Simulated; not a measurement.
# K2GeP2: one candidate structure, part 3 of 4

Where does K2GeP2 go from the start given, Tb2InGe2 type (P4/mbm, No. 127)?

DFT PBE, scalar-relativistic, plane waves, PAW. The steps go on from the part before.

### Step 4. Rough relaxation on the coarse mesh

input.yaml reads:

```yaml
crystal:
  lattice:
    - [6.9370567233, 0.0, 0.0]
    - [0.0, 6.9370567233, 0.0]
    - [0.0, 0.0, 5.2382025375]
  atoms:
    - { symbol: K, position: [0.183017921, 0.683017921, 0.5] }
    - { symbol: K, position: [0.316982079, 0.183017921, 0.5] }
    - { symbol: K, position: [0.816982079, 0.316982079, 0.5] }
    - { symbol: K, position: [0.683017921, 0.816982079, 0.5] }
    - { symbol: Ge, position: [0.0, 0.0, 0.0] }
    - { symbol: Ge, position: [0.5, 0.5, 0.0] }
    - { symbol: P, position: [0.3883116036, 0.8883116036, 0.0] }
    - { symbol: P, position: [0.1116883964, 0.3883116036, 0.0] }
    - { symbol: P, position: [0.6116883964, 0.1116883964, 0.0] }
    - { symbol: P, position: [0.8883116036, 0.6116883964, 0.0] }
basis:
  ecutwfc: 420
kpoints:
  mp_grid: { grid: [4, 4, 4] }
hamiltonian:
  xc: pbe
scf:
  occupations: { method: gaussian, width: 0.1 }
  lower_state_search: "off"
output:
  forces: true
  stress: true
  eigenvalues: true
relax:
  adjacent_minimum: "off"
  f_tol: 0.04
  max_steps: 70
  cell: { stress_tol: 0.4 }
```

Started as:

```
$ dft run input.yaml --threads 1 --pin off --max-ram 2560MiB --backend cpu --events-out ev --progress --plain --runs-dir out
```

The log of the run:

```text
Warning: RAYON_NUM_THREADS=1 ignored (pool sized by the plan → 1); use --threads N
Engine: dft, aarch64-unknown-linux-gnu
Pseudopotentials: kind: paw
Pseudopotential: K, paw, valence charge 9, recommended cutoff 420 eV (normal), K.paw
Pseudopotential: Ge, paw, valence charge 14, recommended cutoff 420 eV (normal), Ge.paw
Pseudopotential: P, paw, valence charge 5, recommended cutoff 420 eV (normal), P.paw
Functional definition: PBE
  parameter kappa = 0.804
  parameter beta = 0.06672455060314922
  exchange = pbe_x(kappa = kappa, mu = beta*pi^2/3)
  correlation = pbe_c(beta = beta)
Crystal: 10 atoms, lattice volume = 252.077 Å³
Basis set: ecut = 420 eV, 4949 PW (Γ), exchange–correlation on 96×96×72 points (8 copies of the dense FFT grid, shifted against one another)
Bands: 52, of which v1, the nominal top of the filled ones, is band 42 counted from 1 (41 counted from 0)
Symmetry: 16 space group operations
Space group: P4/mbm (ITA 127), of the structure as read, at distance tolerance 6.3e-5 Å
k-points: 18 of 64
Non-local potential: K, projectors of the file, l = 0: 3, l = 1: 2, l = 2: 2
Non-local potential: Ge, projectors of the file, l = 0: 2, l = 1: 2, l = 2: 3, l = 3: 1
Non-local potential: P, projectors of the file, l = 0: 2, l = 1: 2, l = 2: 2
PAW form: soft (Blöchl's): semilocal exchange-correlation on the pseudo side does not see the compensation charge
PAW one-centre angular grid: K, 110 points (default); XC on 64 Gauss nodes
PAW one-centre angular grid: Ge, 590 points (default); XC on 64 Gauss nodes
PAW one-centre angular grid: P, 110 points (default); XC on 64 Gauss nodes
Initial density: superposition of atomic densities (neutral atoms: chi_scale 0, normalization atom), corrected by the library's trained network
Initial wavefunctions: pseudopotential atomic-orbital guess
Functional: x = pbe(κ = 0.804, μ = 0.2195149727645171), c = pbe(β = 0.06672455060314922)
SCF iter   1: F=—  HF=-17765.580789 eV  |F-HF|=—  |Δ(HF+E_count)|=         —  Δρ=1.78e-3  dr2=1.30e-2  ethr=1.77e-3  ⟨swp⟩=11.8  Hψ=4635  notcnv=0  defer=3
preconditioner: auto → Kerker (q_TF=auto, 2.272 Å⁻¹)  [metal: Δε(μ)=0.019 eV  Ē_g=11.529 eV  σ=0.100 eV  W_gap=0.11  n_scr=46 (ndim 8)  ℏωp=17.5 eV  f_vac=0.000  D(μ)=4.96/eV (n_scr^D=30)]
SCF iter   2: F=—  HF=-17765.574255 eV  |F-HF|=—  |Δ(HF+E_count)|=   6.53e-3  Δρ=9.90e-4  dr2=4.44e-3  ethr=1.55e-5  ⟨swp⟩=2.7  Hψ=1564  notcnv=0  defer=4
SCF iter   3: F=—  HF=-17765.574226 eV  |F-HF|=—  |Δ(HF+E_count)|=   2.91e-5  Δρ=2.66e-4  dr2=3.86e-4  ethr=5.28e-6  ⟨swp⟩=2.0  Hψ=1139  notcnv=0  defer=4
SCF iter   4: F=—  HF=-17765.574189 eV  |F-HF|=—  |Δ(HF+E_count)|=   3.67e-5  Δρ=1.23e-4  dr2=8.76e-5  ethr=4.59e-7  ⟨swp⟩=2.0  Hψ=1576  notcnv=0  defer=4
SCF iter   5: F=—  HF=-17765.574392 eV  |F-HF|=—  |Δ(HF+E_count)|=   2.02e-4  Δρ=6.43e-5  dr2=1.85e-5  ethr=1.04e-7  ⟨swp⟩=2.0  Hψ=1567  notcnv=0  defer=4
SCF iter   6: F=—  HF=-17765.574393 eV  |F-HF|=—  |Δ(HF+E_count)|=   1.14e-6  Δρ=1.87e-5  dr2=1.88e-6  ethr=2.20e-8  ⟨swp⟩=2.0  Hψ=1082  notcnv=0  defer=4
SCF iter   7: F=—  HF=-17765.574393 eV  |F-HF|=—  |Δ(HF+E_count)|=   3.74e-7  Δρ=6.80e-6  dr2=2.37e-7  ethr=2.24e-9  ⟨swp⟩=3.0  Hψ=1804  notcnv=0  defer=4
SCF iter   8: F=-17765.574393 eV  HF=-17765.574393 eV  |F-HF|=5.34e-9  |Δ(HF+E_count)|=   8.06e-8  Δρ=1.74e-6  dr2=1.31e-8  ethr=1.19e-10  ⟨swp⟩=13.8  Hψ=4536  notcnv=0
SCF 1 converged in 8 iterations: F = -17765.574393 eV  dr2 = 1.31e-8
relax step   1: F+E_penalty+E_count = -17765.57439328 eV  Δ(F+E_penalty+E_count) = +0.000e0 eV  max|allowed force component| = 1.274e-1 eV/Å  Δτ_max = 0.0000 Å  P = -0.140 GPa  Ω = 252.077 Å³  (8 SCF iters, dr2 threshold 1.00e-7 eV, accepted)
Crystal: 10 atoms, lattice volume = 252.031 Å³
Initial density: handed on by an earlier stage of this run
Initial wavefunctions: those handed on with the density
iter 1 solved again at ethr=3.33e-7 eV; its pass at ethr=3.10e-3 eV (dr2=2.80e-4 eV) is discarded
SCF iter   1: F=—  HF=-17765.577298 eV  |F-HF|=—  |Δ(HF+E_count)|=         —  Δρ=2.74e-4  dr2=2.90e-4  ethr=3.33e-7  ⟨swp⟩=3.2  Hψ=4346  notcnv=0
preconditioner: auto → Kerker (q_TF=auto, 2.272 Å⁻¹)  [metal: Δε(μ)=0.041 eV  Ē_g=11.533 eV  σ=0.100 eV  W_gap=0.23  n_scr=46 (ndim 8)  ℏωp=17.5 eV  f_vac=0.000  D(μ)=5.05/eV (n_scr^D=30)]
SCF iter   2: F=—  HF=-17765.577296 eV  |F-HF|=—  |Δ(HF+E_count)|=   2.40e-6  Δρ=1.47e-4  dr2=8.24e-5  ethr=3.33e-7  ⟨swp⟩=2.0  Hψ=1046  notcnv=0
SCF iter   3: F=—  HF=-17765.577271 eV  |F-HF|=—  |Δ(HF+E_count)|=   2.45e-5  Δρ=2.23e-5  dr2=2.57e-6  ethr=9.81e-8  ⟨swp⟩=2.0  Hψ=1233  notcnv=0
SCF iter   4: F=-17765.577271 eV  HF=-17765.577271 eV  |F-HF|=9.42e-8  |Δ(HF+E_count)|=   4.38e-7  Δρ=8.49e-6  dr2=4.71e-7  ethr=1.19e-9  ⟨swp⟩=9.6  Hψ=4316  notcnv=0
SCF 2 converged in 4 iterations: F = -17765.577271 eV  dr2 = 4.71e-7
relax step   2: F+E_penalty+E_count = -17765.57727080 eV  Δ(F+E_penalty+E_count) = -2.878e-3 eV  max|allowed force component| = 7.078e-2 eV/Å  Δτ_max = 0.0053 Å  P = -0.056 GPa  Ω = 252.031 Å³  energy of the carried Pulay correction = +3.357e-6 eV  (4 SCF iters, dr2 threshold 1.00e-6 eV, accepted)
Crystal: 10 atoms, lattice volume = 252.319 Å³
iter 1 solved again at ethr=7.07e-7 eV; its pass at ethr=3.10e-3 eV (dr2=5.94e-4 eV) is discarded
SCF iter   1: F=—  HF=-17765.578501 eV  |F-HF|=—  |Δ(HF+E_count)|=         —  Δρ=4.12e-4  dr2=6.56e-4  ethr=7.07e-7  ⟨swp⟩=3.0  Hψ=4659  notcnv=0
preconditioner: auto → Kerker (q_TF=auto, 2.271 Å⁻¹)  [metal: Δε(μ)=0.050 eV  Ē_g=11.534 eV  σ=0.100 eV  W_gap=0.27  n_scr=46 (ndim 8)  ℏωp=17.5 eV  f_vac=0.000  D(μ)=5.14/eV (n_scr^D=30)]
SCF iter   2: F=—  HF=-17765.578364 eV  |F-HF|=—  |Δ(HF+E_count)|=   1.37e-4  Δρ=2.28e-4  dr2=2.32e-4  ethr=7.07e-7  ⟨swp⟩=1.0  Hψ=936  notcnv=0
SCF iter   3: F=—  HF=-17765.578516 eV  |F-HF|=—  |Δ(HF+E_count)|=   1.52e-4  Δρ=4.46e-5  dr2=1.29e-5  ethr=2.76e-7  ⟨swp⟩=2.0  Hψ=1227  notcnv=0
SCF iter   4: F=—  HF=-17765.578515 eV  |F-HF|=—  |Δ(HF+E_count)|=   8.35e-7  Δρ=2.51e-5  dr2=3.43e-6  ethr=1.53e-8  ⟨swp⟩=2.1  Hψ=1630  notcnv=0
SCF iter   5: F=—  HF=-17765.578514 eV  |F-HF|=—  |Δ(HF+E_count)|=   1.07e-6  Δρ=1.06e-5  dr2=6.98e-7  ethr=4.08e-9  ⟨swp⟩=2.0  Hψ=1623  notcnv=0
SCF iter   6: F=-17765.578514 eV  HF=-17765.578514 eV  |F-HF|=3.74e-8  |Δ(HF+E_count)|=   6.20e-8  Δρ=4.38e-6  dr2=6.50e-8  ethr=3.73e-10  ⟨swp⟩=8.8  Hψ=4045  notcnv=0
SCF 3 converged in 6 iterations: F = -17765.578514 eV  dr2 = 6.50e-8
relax step   3: F+E_penalty+E_count = -17765.57851403 eV  Δ(F+E_penalty+E_count) = -1.243e-3 eV  max|allowed force component| = 5.078e-3 eV/Å  Δτ_max = 0.0070 Å  P = +0.015 GPa  Ω = 252.319 Å³  energy of the carried Pulay correction = -1.767e-5 eV  (6 SCF iters, dr2 threshold 3.13e-7 eV, accepted)
Initial wavefunctions: pseudopotential atomic-orbital guess (no wavefunctions were taken with the density)
iter 1 solved again at ethr=1.06e-7 eV; its pass at ethr=3.10e-3 eV (dr2=8.87e-5 eV) is discarded
SCF iter   1: F=—  HF=-17765.577769 eV  |F-HF|=—  |Δ(HF+E_count)|=         —  Δρ=1.08e-4  dr2=6.73e-7  ethr=1.06e-7  ⟨swp⟩=4.9  Hψ=7230  notcnv=0
preconditioner: auto → Kerker (q_TF=auto, 2.271 Å⁻¹)  [metal: Δε(μ)=0.051 eV  Ē_g=11.535 eV  σ=0.100 eV  W_gap=0.28  n_scr=46 (ndim 8)  ℏωp=17.5 eV  f_vac=0.000  D(μ)=5.13/eV (n_scr^D=30)]
SCF iter   2: F=—  HF=-17765.578387 eV  |F-HF|=—  |Δ(HF+E_count)|=   6.18e-4  Δρ=5.45e-5  dr2=1.92e-7  ethr=8.01e-10  ⟨swp⟩=2.9  Hψ=1795  notcnv=0
SCF iter   3: F=—  HF=-17765.578525 eV  |F-HF|=—  |Δ(HF+E_count)|=   1.38e-4  Δρ=3.10e-6  dr2=1.25e-8  ethr=2.29e-10  ⟨swp⟩=2.0  Hψ=1474  notcnv=0
SCF iter   4: F=-17765.578525 eV  HF=-17765.578525 eV  |F-HF|=1.74e-8  |Δ(HF+E_count)|=   2.72e-7  Δρ=1.07e-6  dr2=4.76e-9  ethr=7.62e-12  ⟨swp⟩=10.6  Hψ=3941  notcnv=0
SCF 4 converged in 4 iterations: F = -17765.578525 eV  dr2 = 4.76e-9
relax step   4: F+E_penalty+E_count = -17765.57852491 eV  Δ(F+E_penalty+E_count) = -1.088e-5 eV  max|allowed force component| = 5.054e-3 eV/Å  Δτ_max = 0.0000 Å  P = +0.015 GPa  Ω = 252.319 Å³  stress off target by 2.14e-2 GPa  SCF on the basis re-selected at this cell (its energy is not comparable with the rows above)  (4 SCF iters)
basis re-selected at this cell: Δ(F+E_penalty+E_count) = -1.088e-5 eV, ΔP = +0.000 GPa vs the last step (what re-selecting the basis moved, of the pressure what is left beyond the Pulay correction that the steps carried, after the strain that the cell walked since its last selection, with what the two solves' SCF thresholds leave and, on support functions, any second-order correction that the steps lacked; it is no measure of the basis error at this ecutwfc). This SCF's stress stands 2.14e-2 GPa from its target on what of the cell is left free (relax.cell.stress_tol is 4.00e-1 GPa) and its largest allowed force component is 5.05e-3 eV/Å (relax.f_tol is 4.00e-2 eV/Å): within both
SCF converged after 4 iterations
Free energy (F): -17765.578525 eV
Harris-Foulkes:  -17765.578525 eV  (|F-HF|=1.74e-8)
Internal energy: -17765.552875 eV  (E = F + TS)
E sigma→0 (E₀):  -17765.565700 eV
Entropy (-TS):   -0.025650 eV (-2.565 meV/atom)
Fermi energy:    6.588263 eV
--- Per-component energies (eV) ---
  E_band       = -690.059113
  E_kinetic    = 1514.545236
  E_local      = -7663.967413  (includes V_loc(G=0)·N_el)
  E_nonlocal   = 1015.286518
  E_hartree    = 3114.991257
  E_xc         = -935.949497
  E_vxc        = -1029.153529  (∫ρ·V_xc dr)
  E_paw        = -9436.353805  (= ΣΔE_a)
  E_vpaw       = -756.753977  (= ΣTr[D̂ρ^β])
  E_aug_tail   = 0.000612  (compensation charges beyond the density's cutoff)
  E_ewald      = -5374.105784
  E_smearing   = -0.025650  (= −TS)
  E_closure    = -0.000000  (closes the sum)
  Σ components = -17765.578525   (vs F -17765.578525, Δ=0.00e0)
--- Forces (eV/Å), atoms counted from 1 ---
  atom   1  K      0.00148992     0.00148992     0.00000000
  atom   2  K     -0.00148992     0.00148992     0.00000000
  atom   3  K     -0.00148992    -0.00148992     0.00000000
  atom   4  K      0.00148992    -0.00148992     0.00000000
  atom   5  Ge     0.00000000     0.00000000     0.00000000
  atom   6  Ge     0.00000000     0.00000000     0.00000000
  atom   7  P     -0.00505380    -0.00505380     0.00000000
  atom   8  P      0.00505380    -0.00505380     0.00000000
  atom   9  P      0.00505380     0.00505380     0.00000000
  atom  10  P     -0.00505380     0.00505380     0.00000000
  max |Σ_I F_I| component: 3.47e-18 eV/Å
--- Stress (GPa, compression-positive) ---
        0.021408       0.000000       0.000000
        0.000000       0.021408       0.000000
        0.000000       0.000000       0.003198
  P = ⅓ Tr σ = 0.0153 GPa (0.153 kbar)
--- Band table (eV; the first three rows and the last of 18) ---
  k-point 0: bands = ["-24.3630", "-24.3039", "-24.3039", "-24.2847", "-18.0235", "-18.0221", "-18.0205", "-18.0201", "-17.9629", "-17.9629", "-17.9627", "-17.9627", "-17.9454", "-17.9449", "-8.3139", "-8.1120", "-8.0666", "-8.0666", "-7.8629", "-7.8403", "-7.7452", "-7.7452", "-7.7170", "-7.6771", "-7.6700", "-7.6700", "-5.6812", "-4.8639", "-1.8160", "-1.8160", "-1.5723", "-1.0077", "2.5205", "2.5205", "3.1765", "3.5985", "3.7273", "5.0651", "6.0381", "6.0828", "6.0828", "6.8161", "7.2380", "7.3375", "7.9793", "7.9793", "8.6566", "9.3349", "9.3349", "10.1205", "10.1205", "10.1512"]
  k-point 1: bands = ["-24.3626", "-24.3037", "-24.3037", "-24.2845", "-18.0235", "-18.0221", "-18.0205", "-18.0201", "-17.9628", "-17.9628", "-17.9627", "-17.9627", "-17.9454", "-17.9448", "-8.2883", "-8.1048", "-8.0604", "-8.0604", "-7.9744", "-7.8336", "-7.7652", "-7.7652", "-7.7395", "-7.6766", "-7.6692", "-7.6692", "-5.4836", "-4.9080", "-1.7939", "-1.7939", "-1.6037", "-0.9824", "2.5893", "2.5893", "2.9794", "3.2308", "3.8641", "5.0779", "5.8640", "5.9081", "5.9081", "6.5405", "6.8479", "8.0270", "8.0270", "8.6541", "8.7357", "9.2665", "9.2665", "10.1589", "10.1589", "10.5574"]
  k-point 2: bands = ["-24.3622", "-24.3035", "-24.3035", "-24.2843", "-18.0235", "-18.0221", "-18.0206", "-18.0201", "-17.9628", "-17.9628", "-17.9627", "-17.9627", "-17.9453", "-17.9447", "-8.2611", "-8.0975", "-8.0699", "-8.0541", "-8.0541", "-7.8298", "-7.7851", "-7.7851", "-7.7631", "-7.6761", "-7.6684", "-7.6684", "-5.2945", "-4.9523", "-1.7736", "-1.7736", "-1.6351", "-0.9523", "2.4846", "2.6747", "2.6747", "3.3214", "3.9610", "5.1027", "5.7110", "5.7110", "5.7259", "6.1406", "6.8808", "8.0693", "8.0693", "8.7210", "9.2195", "9.2195", "10.0247", "10.0938", "10.0938", "11.1429"]
  k-point 17: bands = ["-24.3230", "-24.3230", "-24.3040", "-24.3040", "-18.0228", "-18.0228", "-18.0203", "-18.0203", "-17.9628", "-17.9628", "-17.9628", "-17.9628", "-17.9450", "-17.9450", "-8.0498", "-8.0498", "-8.0074", "-8.0074", "-7.9001", "-7.9001", "-7.8708", "-7.8708", "-7.7984", "-7.7984", "-7.7410", "-7.7410", "-5.0493", "-5.0493", "-2.8502", "-2.8502", "0.4545", "0.4545", "2.6381", "2.6381", "3.4118", "3.4118", "3.9764", "3.9764", "4.5913", "4.5913", "4.9311", "4.9311", "6.9563", "6.9563", "9.2058", "9.2058", "9.7365", "9.7365", "10.6567", "10.6567", "11.4255", "11.4255"]
--- Relaxed structure (3 steps of the walk, 3 accepted, 1 SCFs on fresh bases) ---
  F+E_penalty+E_count = -17765.57852491 eV   max|allowed force component| = 5.054e-3 eV/Å   (the final SCF, on the basis selected at the relaxed cell)
  cell:  # Å, volume = 252.3186 Å³
    - [6.947643641946105, 0.0, 0.0]
    - [1.0574864460233149e-34, 6.947643641946105, 0.0]
    - [0.0, 0.0, 5.227260153033556]
  atoms:
    - { symbol: K, position: [0.18343497297650838, 0.6834349729765083, 0.5] }
    - { symbol: K, position: [0.31656502702349165, 0.18343497297650838, 0.5] }
    - { symbol: K, position: [0.8165650270234917, 0.31656502702349165, 0.5] }
    - { symbol: K, position: [0.6834349729765083, 0.8165650270234917, 0.5] }
    - { symbol: Ge, position: [-6.251655223425883e-21, 3.750993134055525e-20, 0.0] }
    - { symbol: Ge, position: [0.5, 0.5, 0.0] }
    - { symbol: P, position: [0.3895668413854047, 0.8895668413854049, 0.0] }
    - { symbol: P, position: [0.11043315861459524, 0.3895668413854047, 0.0] }
    - { symbol: P, position: [0.6104331586145951, 0.11043315861459524, 0.0] }
    - { symbol: P, position: [0.8895668413854049, 0.6104331586145951, 0.0] }
```

Run time: 70 s. Hardware: 1 thread of Arm Neoverse V1, shared host; peak memory 0.55 GiB.

Step by step:

| step | energy from step 1 (eV/cell) | largest force component (eV/Å) | pressure (GPa) | volume (Å³) |
| --- | --- | --- | --- | --- |
| 1 | 0.0000 | 0.1274 | -0.14 | 252.08 |
| 2 | -0.0029 | 0.0708 | -0.06 | 252.03 |
| 3 | -0.0041 | 0.0051 | 0.02 | 252.32 |
| 4 | -0.0041 | 0.0051 | 0.02 | 252.32 |

Step 1 is the start. Step 4 repeats the geometry before it on a plane-wave basis chosen anew for that cell, so its energy need not be comparable with the rows above.

|  | before | after | change |
| --- | --- | --- | --- |
| a (Å) | 6.937 | 6.948 | +0.2 % |
| b (Å) | 6.937 | 6.948 | +0.2 % |
| c (Å) | 5.238 | 5.227 | -0.2 % |
| volume (Å³/atom) | 25.21 | 25.23 | +0.1 % |
| shortest distance (Å) | 2.191 | 2.170 | -1.0 % |
| space group (0.01 Å) | P4/mbm | P4/mbm | same |

The run keeps the 16 symmetry operations of the start, so it could not have lowered the symmetry.

[end of part 3 of 4]
